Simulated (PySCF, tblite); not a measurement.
# C5H8FGaO: geometry, infrared bands and NMR shifts

Aim: predict the infrared bands and NMR shifts of C5H8FGaO (`CCC1=[CH][Ga]([F])[O]C1`).

The runs use tblite 0.8.0 and PySCF 2.14.0, with density-fitted response routines of our own; the level of theory stands in each step. All values are computed, except where a source is named. Atoms count from 0, in the outputs and in this text.

**1. The molecule as given**

16 atoms, charge 0, multiplicity 1; geometry from: force field or distance geometry start.

Bonds of the start (Å): C0–C1 1.51, C1–C2 1.53, C2–C3 1.34, C3–Ga4 2.11, Ga4–F5 1.94, Ga4–O6 2.06, O6–C7 1.36, C7–C2 1.47, C0–H8 1.11, C0–H9 1.11, C0–H10 1.11, C1–H11 1.13, C1–H12 1.07, C3–H13 1.06, C7–H14 1.11, C7–H15 1.13.

**2. Optimising the geometry with GFN2-xTB**

What the job is given:

```
{"job": {"kind": "relax", "xc": "GFN2-xTB", "basis": "xTB"}, "charge": 0, "multiplicity": 1}
C     -2.188000     0.330900     0.505100
C     -1.234800    -0.722900     0.008500
C      0.149700    -0.105200    -0.179000
C      0.456800     1.186600     0.024500
Ga     2.504100     1.174500    -0.485600
F      3.988500     1.226700     0.761200
O      1.915700    -0.369000    -1.715700
C      1.316600    -0.895200    -0.608100
H     -3.128100    -0.149800     0.852700
H     -2.433400     1.068600    -0.286800
H     -1.685500     0.885300     1.328700
H     -1.087100    -1.435700     0.869100
H     -1.547100    -1.252300    -0.872400
H     -0.137000     1.998000     0.375300
H      1.030100    -1.952000    -0.817500
H      2.071800    -0.979400     0.228700
```

Started as:

```bash
$ OMP_NUM_THREADS=1 python probes_run.py task.json out
```

This one command runs all jobs of the session in turn.

Output:

```text
step      E/eV     max force
  0    -674.28847    2.592
  1    -674.50297    1.566
  2    -674.60387    1.158
  3    -674.76034    0.933
  4    -674.90908    0.813
  5    -674.97831    0.889
  6    -675.08352    0.844
  7    -675.14720    0.628
  8    -675.20284    0.559
  9    -675.24347    0.526
 10    -675.27814    0.393
 11    -675.30466    0.382
 12    -675.33033    0.369
 13    -675.35625    0.389
 14    -675.38518    0.466
 15    -675.41925    0.478
 16    -675.45853    0.554
 17    -675.50055    0.497
 18    -675.54564    0.639
 19    -675.59628    0.627
 20    -675.62212    1.060
 21    -675.67588    0.754
 22    -675.71645    0.556
 23    -675.76044    0.411
 24    -675.77651    0.339
 25    -675.79197    0.318
 26    -675.80209    0.239
 27    -675.81070    0.289
 28    -675.82022    0.229
 29    -675.83048    0.257
 30    -675.83941    0.259
 31    -675.84702    0.233
 32    -675.85232    0.207
 33    -675.85562    0.195
 34    -675.85817    0.172
 35    -675.86042    0.151
 36    -675.86306    0.128
 37    -675.86622    0.124
 38    -675.86941    0.167
 39    -675.87244    0.150
 40    -675.87484    0.114
 41    -675.87675    0.108
 42    -675.87852    0.132
 43    -675.88011    0.132
 44    -675.88142    0.083
 45    -675.88251    0.076
 46    -675.88345    0.083
 47    -675.88424    0.095
 48    -675.88482    0.071
 49    -675.88523    0.040
 50    -675.88555    0.054
 51    -675.88586    0.071
 52    -675.88619    0.067
 53    -675.88653    0.055
 54    -675.88687    0.045
 55    -675.88721    0.061
 56    -675.88757    0.072
 57    -675.88793    0.068
 58    -675.88823    0.049
 59    -675.88847    0.044
 60    -675.88869    0.039
 61    -675.88892    0.042
 62    -675.88916    0.044
 63    -675.88937    0.032
 64    -675.88952    0.026
 65    -675.88963    0.024
 66    -675.88973    0.027
 67    -675.88981    0.024
 68    -675.88987    0.017
 69    -675.88992    0.016
 70    -675.88996    0.018
 71    -675.89000    0.017
 72    -675.89003    0.017
 73    -675.89006    0.013
 74    -675.89010    0.023
 75    -675.89016    0.026
 76    -675.89023    0.023
 77    -675.89030    0.019
 78    -675.89037    0.020
 79    -675.89044    0.031
 80    -675.89050    0.026
 81    -675.89054    0.010
 82    -675.89055    0.009
```

Relaxation path: (not every step is listed)

| step | energy from step 0 (eV) | largest force (eV/Å) |
| --- | --- | --- |
| 0 | 0.0000 | 2.5916 |
| 1 | -0.2145 | 1.5656 |
| 2 | -0.3154 | 1.1584 |
| 3 | -0.4719 | 0.9331 |
| 4 | -0.6206 | 0.8127 |
| 5 | -0.6898 | 0.8894 |
| 6 | -0.7951 | 0.8444 |
| 7 | -0.8587 | 0.6283 |
| 8 | -0.9144 | 0.5586 |
| 14 | -1.0967 | 0.4660 |
| 20 | -1.3337 | 1.0600 |
| 26 | -1.5136 | 0.2391 |
| 32 | -1.5639 | 0.2074 |
| 38 | -1.5809 | 0.1668 |
| 44 | -1.5930 | 0.0831 |
| 50 | -1.5971 | 0.0536 |
| 56 | -1.5991 | 0.0719 |
| 62 | -1.6007 | 0.0436 |
| 68 | -1.6014 | 0.0172 |
| 74 | -1.6016 | 0.0228 |
| 77 | -1.6018 | 0.0190 |
| 78 | -1.6019 | 0.0203 |
| 79 | -1.6020 | 0.0306 |
| 80 | -1.6020 | 0.0256 |
| 81 | -1.6021 | 0.0100 |
| 82 | -1.6021 | 0.0090 |

Close pairs (by a distance rule), those that changed most:

| bond | before (Å) | after (Å) | change (Å) |
| --- | --- | --- | --- |
| Ga4–O6 | 2.060 | 1.818 | -0.241 |
| Ga4–C7 | 2.389 | 2.630 | +0.240 |
| Ga4–F5 | 1.939 | 1.754 | -0.185 |
| C3–Ga4 | 2.110 | 2.018 | -0.092 |
| C2–C7 | 1.473 | 1.533 | +0.060 |
| C1–H11 | 1.127 | 1.094 | -0.034 |
| C7–H15 | 1.130 | 1.098 | -0.032 |
| C1–C2 | 1.528 | 1.500 | -0.028 |

The next job starts from the end point, and lists it.

**3. Infrared spectrum with GFN2-xTB**

What the job is given:

```
{"job": {"kind": "ir", "xc": "GFN2-xTB", "basis": "xTB"}, "charge": 0, "multiplicity": 1}
C     -2.217048     0.337397     0.531858
C     -1.158872    -0.669858     0.100316
C      0.215043    -0.093076    -0.068114
C      0.571916     1.165760     0.117447
Ga     2.548118     1.177015    -0.290917
F      4.013881     2.134789    -0.394091
O      2.555721    -0.603496    -0.659726
C      1.275406    -1.114917    -0.495887
H     -3.178089    -0.160040     0.636784
H     -2.320337     1.127832    -0.207091
H     -1.957154     0.782917     1.488636
H     -1.098863    -1.475464     0.837503
H     -1.454742    -1.126298    -0.848485
H     -0.040978     1.995526     0.415114
H      0.941426    -1.563686    -1.441237
H      1.296973    -1.905459     0.266478
```

Output:

```text
mode    cm-1     km/mol
  1      49.0      2.95
  2      77.0      4.41
  3      93.6     12.65
  4     150.0      0.11
  5     186.1      3.31
  6     191.4     34.02
  7     266.3      3.57
  8     269.4      1.76
  9     391.2      1.21
 10     428.3     27.96
 11     428.9      6.28
 12     461.5    119.82
 13     556.6     28.82
 14     660.1     16.30
 15     701.4     21.08
 16     796.9     19.68
 17     843.9      5.87
 18     952.7     17.24
 19     956.0      0.20
 20    1027.7     11.01
 21    1072.7      6.39
 22    1077.0      0.27
 23    1108.3     27.09
 24    1144.4      3.92
 25    1206.8      0.61
 26    1246.5      0.08
 27    1290.6      0.30
 28    1332.4      1.61
 29    1410.4      5.35
 30    1446.4      4.59
 31    1453.3      2.54
 32    1499.9      5.21
 33    1503.9      5.29
 34    1652.2     19.08
 35    2860.8     35.88
 36    2885.1     37.58
 37    2950.0     18.29
 38    2967.5     22.06
 39    3043.1     30.34
 40    3045.5     33.15
 41    3048.7     18.08
 42    3107.2      4.36
```

Which atoms move in the most intense modes:

| cm⁻¹ | km/mol | atoms |
| --- | --- | --- |
| 191 | 34.0 | O6 39 %, Ga4 15 %, C3 15 % |
| 428 | 28.0 | O6 26 %, C2 15 %, Ga4 13 % |
| 462 | 119.8 | F5 63 %, Ga4 26 % |
| 557 | 28.8 | O6 55 %, C3 18 % |
| 2861 | 35.9 | H15 46 %, H14 45 % |
| 2885 | 37.6 | H14 49 %, H15 47 % |
| 3043 | 30.3 | H8 49 %, H9 22 %, H10 20 % |
| 3046 | 33.1 | H9 47 %, H10 44 % |

**4. Shielding tensors: PBE0/pcSseg-1**

Settings changed since step 3:

```diff
@@ -1,2 +1,2 @@
-{"job": {"kind": "ir", "xc": "GFN2-xTB", "basis": "xTB"}, "charge": 0, "multiplicity": 1}
+{"job": {"kind": "nmr", "xc": "PBE0", "basis": "pcSseg-1"}, "charge": 0, "multiplicity": 1}
 C     -2.217048     0.337397     0.531858
```

Method: GIAO PBE0/pcSseg-1 NMR shielding, non-relativistic, gas phase.

Output:

```text
coarse grid: 63576 points
cycle   1  E = -2294.1672106251  dE =  4.134e-01  |g| = 1.363e+00  |ddm| = 3.887e+00
cycle   2  E = -2293.6112847728  dE =  5.559e-01  |g| = 2.254e+00  |ddm| = 2.410e+00
cycle   3  E = -2294.3876512856  dE = -7.764e-01  |g| = 3.369e-01  |ddm| = 1.824e+00
cycle   4  E = -2294.4075929200  dE = -1.994e-02  |g| = 1.216e-01  |ddm| = 3.762e-01
cycle   5  E = -2294.4102191048  dE = -2.626e-03  |g| = 3.114e-02  |ddm| = 1.161e-01
cycle   6  E = -2294.4103913291  dE = -1.722e-04  |g| = 1.001e-02  |ddm| = 2.705e-02
cycle   7  E = -2294.4104101629  dE = -1.883e-05  |g| = 2.137e-03  |ddm| = 1.024e-02
cycle   8  E = -2294.4104112466  dE = -1.084e-06  |g| = 6.919e-04  |ddm| = 2.550e-03
final grid: 135120 points
cycle   9  E = -2294.4103888668  dE = -2.392e-09  |g| = 8.911e-04  |ddm| = 2.153e-03
cycle  10  E = -2294.4103886642  dE =  2.026e-07  |g| = 1.266e-03  |ddm| = 1.945e-03
cycle  11  E = -2294.4103890608  dE = -3.966e-07  |g| = 1.539e-04  |ddm| = 1.191e-03
cycle  12  E = -2294.4103890665  dE = -5.722e-09  |g| = 1.412e-05  |ddm| = 1.433e-04
cycle  13  E = -2294.4103890665  dE = -3.774e-11  |g| = 8.660e-06  |ddm| = 1.903e-05
converged SCF energy = -2294.4103890665

GIAO shielding tensors (ppm)
atom      isotropic    diamagn.    paramagn.     s11        s22        s33       span
  0 C      174.705     247.262     -72.558    168.992    170.962    184.161     15.169
  1 C      156.505     247.250     -90.745    145.072    151.109    173.335     28.263
  2 C        3.925     265.664    -261.739   -120.046    -13.086    144.907    264.953
  3 C       75.149     254.317    -179.168    -12.408     56.079    181.775    194.183
  4 Ga    1499.845    2641.307   -1141.462   1252.893   1585.017   1661.626    408.733
  5 F      339.018     476.101    -137.083    228.872    359.755    428.427    199.554
  6 O      227.610     399.929    -172.319     20.463    316.389    345.977    325.515
  7 C      112.883     244.066    -131.183     93.961    101.391    143.298     49.337
  8 H       30.359      27.890       2.468     25.334     27.966     37.775     12.441
  9 H       30.366      30.563      -0.198     26.199     28.799     36.099      9.900
 10 H       30.370      30.589      -0.219     26.182     28.852     36.074      9.892
 11 H       29.448      30.935      -1.488     24.039     29.691     34.613     10.574
 12 H       29.439      30.911      -1.472     24.045     29.659     34.614     10.569
 13 H       25.555      33.227      -7.672     23.031     24.629     29.006      5.976
 14 H       27.152      29.588      -2.436     21.375     27.433     32.649     11.274
 15 H       27.165      29.603      -2.438     21.390     27.435     32.669     11.279
```

Wall time 97 s (1 thread of Intel Xeon at 2.50GHz, shared host); peak memory 0.84 GiB.

Shifts follow as δ = σ(reference) − σ, with reference shieldings (ppm) from runs at the same level and on the same kind of geometry: ¹H TMS 31.72, ¹³C TMS 186.9, ¹⁹F CFCl3 170.9, ¹⁷O H2O 336.1. The references are single molecules in the gas phase, so shifts against H2O, NH3, PH3, H3PO4 or CFCl3 are not on the usual liquid scales and can be off by tens of ppm. Atoms listed in one row are averaged.

| atoms | environment | σ (ppm) | δ (ppm) |
| --- | --- | --- | --- |
| C2 | fully substituted alkene carbon | 3.9 | 183.0 |
| C3 | alkene CH | 75.1 | 111.8 |
| C7 | allylic sp3 CH2 bonded to O | 112.9 | 74.0 |
| C1 | allylic sp3 CH2 | 156.5 | 30.4 |
| C0 | methyl carbon | 174.7 | 12.2 |
| H13 | hydrogen on an alkene CH | 25.56 | 6.16 |
| H14, H15 | hydrogen on an allylic sp3 CH2 bonded to O | 27.16 | 4.56 |
| H11, H12 | hydrogen on an allylic sp3 CH2 | 29.44 | 2.27 |
| H8, H9, H10 | hydrogen on a methyl carbon | 30.36 | 1.35 |
| Ga4 | Ga bonded to C, F, O, in a 5-membered ring | 1500 | – |
| F5 | fluorine bonded to Ga | 339.0 | -168.1 |
| O6 | oxygen bonded to C, Ga, in a 5-membered ring | 227.6 | 108.5 |

The run also stored atomic charges by several schemes (e):

| atoms | Mulliken | IAO | Hirshfeld | ESP fit |
| --- | --- | --- | --- | --- |
| C0 | -0.27 | -0.42 | -0.11 | -0.25 |
| C1 | -0.18 | -0.26 | -0.06 | 0.13 |
| C2 | -0.34 | 0.03 | 0.01 | 0.28 |
| C3 | -0.39 | -0.45 | -0.18 | -0.85 |
| Ga4 | 1.15 | 1.09 | 0.60 | 1.08 |
| F5 | -0.49 | -0.51 | -0.30 | -0.44 |
| O6 | -0.69 | -0.61 | -0.29 | -0.54 |
| C7 | 0.24 | -0.05 | -0.01 | -0.03 |

Mayer bond orders: C0–C1 1.09, C1–C2 1.02, C2–C3 1.78, C3–Ga4 0.91, Ga4–F5 0.84, Ga4–O6 0.84, O6–C7 0.97, C7–C2 1.00.

Ring of atoms C2, C3, Ga4, O6, C7: NICS(0) -6.4, NICS(1) -4.7, NICS(1)zz -7.4 ppm (means of both faces).

**5. What came out**

```
                                                              quantity                               value
                             strongest single infrared mode (GFN2-xTB)                462 cm⁻¹, 120 km/mol
                                          zero-point energy (GFN2-xTB)                       74.1 kcal/mol
                                ¹³C shifts against TMS (PBE0/pcSseg-1)  183.0, 111.8, 74.0, 30.4, 12.2 ppm
¹H shifts against TMS (PBE0/pcSseg-1, means over atoms taken as alike)          6.16, 4.56, 2.27, 1.35 ppm
                              ¹⁹F shifts against CFCl3 (PBE0/pcSseg-1)                          -168.1 ppm
                                ¹⁷O shifts against H2O (PBE0/pcSseg-1)                           108.5 ppm
                                      shieldings of Ga (PBE0/pcSseg-1)                      Ga4 1499.8 ppm
```

What this shows: Over 82 steps the energy fell by 1.602 eV; of the close pairs, Ga4–O6 changed most, 2.060 to 1.818 Å. No mode is imaginary among the 42: a minimum at this level. The strongest single mode, at 462 cm⁻¹, moves mainly F5. Unscaled tight-binding wavenumbers are off by several per cent, some by more. Its intensities can rank the bands wrongly. H13 (hydrogen on an alkene CH) lies farthest downfield among hydrogen, at 6.16 ppm; olefinic region. At PBE0/pcSseg-1: The largest span, 409 ppm, is at Ga4, where the paramagnetic term is -1141 ppm. Spin-orbit coupling is left out, which matters for shieldings and couplings at and beside the heavy atoms.
